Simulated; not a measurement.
# Ti2W3: a closer look at a trial structure, part 3 of 3

The task, for Ti2W3: compute bands, density of states and charges, tighten the relaxation and test it by its phonons.

DFT PBE, scalar-relativistic, plane waves, PAW. The steps go on from the part before.

### 5 Linear response at Γ

input.yaml

```yaml
crystal:
  lattice:
    - [0.0, 2.2716320363, 11.3906060416]
    - [1.590730973, 0.0, 11.3906060416]
    - [1.590730973, 2.2716320363, 0.0]
  atoms:
    - { symbol: Ti, position: [0.1958320644, 0.1958320644, 0.8041679356] }
    - { symbol: Ti, position: [0.8041679356, 0.8041679356, 0.1958320644] }
    - { symbol: W, position: [0.0, 0.0, 0.0] }
    - { symbol: W, position: [0.5977322942, 0.5977322942, 0.4022677058] }
    - { symbol: W, position: [0.4022677058, 0.4022677058, 0.5977322942] }
basis:
  ecutwfc: 420
kpoints:
  mp_grid: { grid: [14, 14, 14] }
hamiltonian:
  xc: pbe
scf:
  occupations: { method: fermi_dirac, width: 0.15 }
output:
  eigenvalues: true
phonons:
  method: dfpt
  eigenvectors: true
```

Command:

```sh
$ dft run input.yaml --threads 4 --pin off --max-ram 8192MiB --backend cpu --events-out ev --progress --plain --runs-dir out
```

Output:

```text
Warning: crystal.symmetry: narrowed to the stabiliser of the run's FFT grids — unitary ops 8 → 2. A phonons.method: dfpt run fills in the rows of the dynamical matrix that it does not solve by its symmetry operations, which is exact only for operations that map its FFT grids onto themselves: filled in by any other, the frequencies could depend on the order in which like atoms are typed, or, by more than the grids' own error, on where the crystal sits among the grids' points. Excluded: 6 operations. The run can therefore solve more perturbations, solve them on more k-points, or both, and cost more. What has been solved is averaged at the end over the group as it would stand without this narrowing, so modes that an excluded operation of that group ties stay degenerate at the zone centre, at a listed wavevector and on phonons.qmesh. The frequencies solved at two wavevectors that only an excluded operation relates can part slightly; on phonons.qmesh the dispersion is of the mean of their matrices. The dense grid has 80×80×20 points. For the rotation: 6 operations, which mix axes that have unlike numbers of points; another cutoff seldom mends that. The grid is laid along the cell's vectors as typed: typing the cell on vectors that the crystal's rotations map onto one another may mend it. phonons.method: fd is no sure way round: it reduces its displacements by the same operations, its group is not narrowed and it draws no notice of that. dft run --dry-run shows the grid and draws this notice; the count of symmetry operations that it prints for the crystal is that of the run's own SCF. More: phonons.method in the input reference, under Limitations
Warning: RAYON_NUM_THREADS=4 ignored (pool sized by the plan → 4); use --threads N
band count auto-derived: 41 (N_el = 66.0; filled up to band 33; 40 by the electrons, moments and atoms)
Engine: dft, x86_64-unknown-linux-gnu
Pseudopotentials: kind: paw
Pseudopotential: Ti, paw, valence charge 12, recommended cutoff 420 eV (normal), Ti.paw
Pseudopotential: W, paw, valence charge 14, recommended cutoff 420 eV (normal), W.paw
Functional definition: PBE
  parameter kappa = 0.804
  parameter beta = 0.06672455060314922
  exchange = pbe_x(kappa = kappa, mu = beta*pi^2/3)
  correlation = pbe_c(beta = beta)
Crystal: 5 atoms, lattice volume = 82.321 Å³
Basis set: ecut = 420 eV, 1629 PW (Γ), exchange–correlation on 160×160×40 points (8 copies of the dense FFT grid, shifted against one another)
Bands: 41, of which v1, the nominal top of the filled ones, is band 33 counted from 1 (32 counted from 0)
Symmetry: 8 space group operations
k-points: 1376 of 2744 (irreducible under 1 space group operation, time reversal used)
Non-local potential: Ti, projectors of the file, l = 0: 3, l = 1: 2, l = 2: 3, l = 3: 1
Non-local potential: W, projectors of the file, l = 0: 3, l = 1: 2, l = 2: 2, l = 3: 1
PAW form: soft (Blöchl's): semilocal exchange-correlation on the pseudo side does not see the compensation charge
PAW one-centre angular grid: Ti, 590 points (default); XC on 64 Gauss nodes
PAW one-centre angular grid: W, 590 points (default); XC on 64 Gauss nodes
Initial density: superposition of atomic densities (neutral atoms: chi_scale 0, normalization atom), corrected by the library's trained network
Initial wavefunctions: pseudopotential atomic-orbital guess
Functional: x = pbe(κ = 0.804, μ = 0.2195149727645171), c = pbe(β = 0.06672455060314922)
SCF iter   1: F=—  HF=-36154.039434 eV  |F-HF|=—  |Δ(HF+E_count)|=         —  Δρ=1.47e-2  dr2=2.45e0  ethr=1.77e-3  ⟨swp⟩=4.1  Hψ=206646  notcnv=0
preconditioner: auto → Kerker (q_TF=auto, 2.630 Å⁻¹)  [metal: Δε(μ)=0.002 eV  Ē_g=4.231 eV  σ=0.150 eV  W_gap=0.00  n_scr=24 (ndim 8)  ℏωp=20.9 eV  f_vac=0.000  D(μ)=5.90/eV (n_scr^D=70)]
SCF iter   2: F=—  HF=-36153.990463 eV  |F-HF|=—  |Δ(HF+E_count)|=   4.90e-2  Δρ=7.43e-3  dr2=7.47e-1  ethr=1.77e-3  ⟨swp⟩=1.0  Hψ=67432  notcnv=0
SCF iter   3: F=—  HF=-36153.968092 eV  |F-HF|=—  |Δ(HF+E_count)|=   2.24e-2  Δρ=8.60e-4  dr2=5.75e-3  ethr=1.13e-3  ⟨swp⟩=1.0  Hψ=57138  notcnv=0
SCF iter   4: F=—  HF=-36153.967671 eV  |F-HF|=—  |Δ(HF+E_count)|=   4.21e-4  Δρ=2.42e-4  dr2=9.74e-5  ethr=8.72e-6  ⟨swp⟩=1.2  Hψ=56707  notcnv=0
SCF iter   5: F=—  HF=-36153.967663 eV  |F-HF|=—  |Δ(HF+E_count)|=   7.39e-6  Δρ=4.97e-5  dr2=2.49e-6  ethr=1.48e-7  ⟨swp⟩=2.0  Hψ=75656  notcnv=0
SCF iter   6: F=—  HF=-36153.967720 eV  |F-HF|=—  |Δ(HF+E_count)|=   5.66e-5  Δρ=1.19e-5  dr2=1.63e-7  ethr=3.78e-9  ⟨swp⟩=2.1  Hψ=84114  notcnv=0
SCF iter   7: F=—  HF=-36153.967720 eV  |F-HF|=—  |Δ(HF+E_count)|=   2.00e-8  Δρ=2.68e-6  dr2=8.30e-9  ethr=2.47e-10  ⟨swp⟩=2.0  Hψ=84987  notcnv=0
SCF iter   8: F=—  HF=-36153.967720 eV  |F-HF|=—  |Δ(HF+E_count)|=  9.09e-10  Δρ=6.28e-7  dr2=1.02e-9  ethr=1.26e-11  ⟨swp⟩=2.0  Hψ=83578  notcnv=0
SCF iter   9: F=—  HF=-36153.967720 eV  |F-HF|=—  |Δ(HF+E_count)|=  1.46e-11  Δρ=1.18e-7  dr2=1.18e-11  ethr=1.55e-12  ⟨swp⟩=1.1  Hψ=57579  notcnv=0
SCF iter  10: F=-36153.967720 eV  HF=-36153.967720 eV  |F-HF|=7.28e-12  |Δ(HF+E_count)|=  3.64e-11  Δρ=2.46e-8  dr2=2.67e-12  ethr=1.00e-12  ⟨swp⟩=6.1  Hψ=227085  notcnv=0
the search or the solves at the SCF's close seem to have found levels that the self-consistency loop had missed (the run counts 11). By its estimate they hold 1.41e-8 electrons. The energies and the density leave them out; if the run goes on with those levels, later outputs use occupations computed again with them
SCF 1 converged in 10 iterations: F = -36153.967720 eV  dr2 = 2.67e-12
DFPT response loops at Γ: preconditioner auto → Kerker (q_TF=auto, 2.630 Å⁻¹) (partly filled bands, converged f_vac=0.000); β = 1.00, the filter's whole step (`scf.mixing.beta` (0.50) is not read by the response loops under this deck's `scf.mixing.preconditioner`; to damp them name `kerker` or `kerker_dos`, under which they read `scf.mixing.beta`, and type it under 1.00, their step now; both keys bind the ground state too); Broyden in place of MSR1
the response loops of the zone centre start from zero, take more passes and end by a threshold: the memory limit or budget leaves too little room for the subspace of the ground state's own states beside the solves, or none could be made (phonons.method)
```

Run time: 64 min. Hardware: 4 threads of Intel Xeon at 2.70GHz, shared host.

The run hit its time limit, so its numbers aren't used.

### 6 What came out

What follows sums up all 3 parts.

```
                 quantity                         value
                      gap                  none (metal)
states at the Fermi level          5.59 per eV per cell
            Bader charges  Ti +0.47, W -0.48 to +0.01 e
```

**Reading.** It comes out metallic. Of the projected weight within 0.25 eV of the Fermi level, the largest part is Ti 3d (66 %) and W 5d (27 %). Bader charges reach 0.5 e, so charge transfer in this metal is moderate. Spin-orbit coupling is left out, which matters for the bands of W.
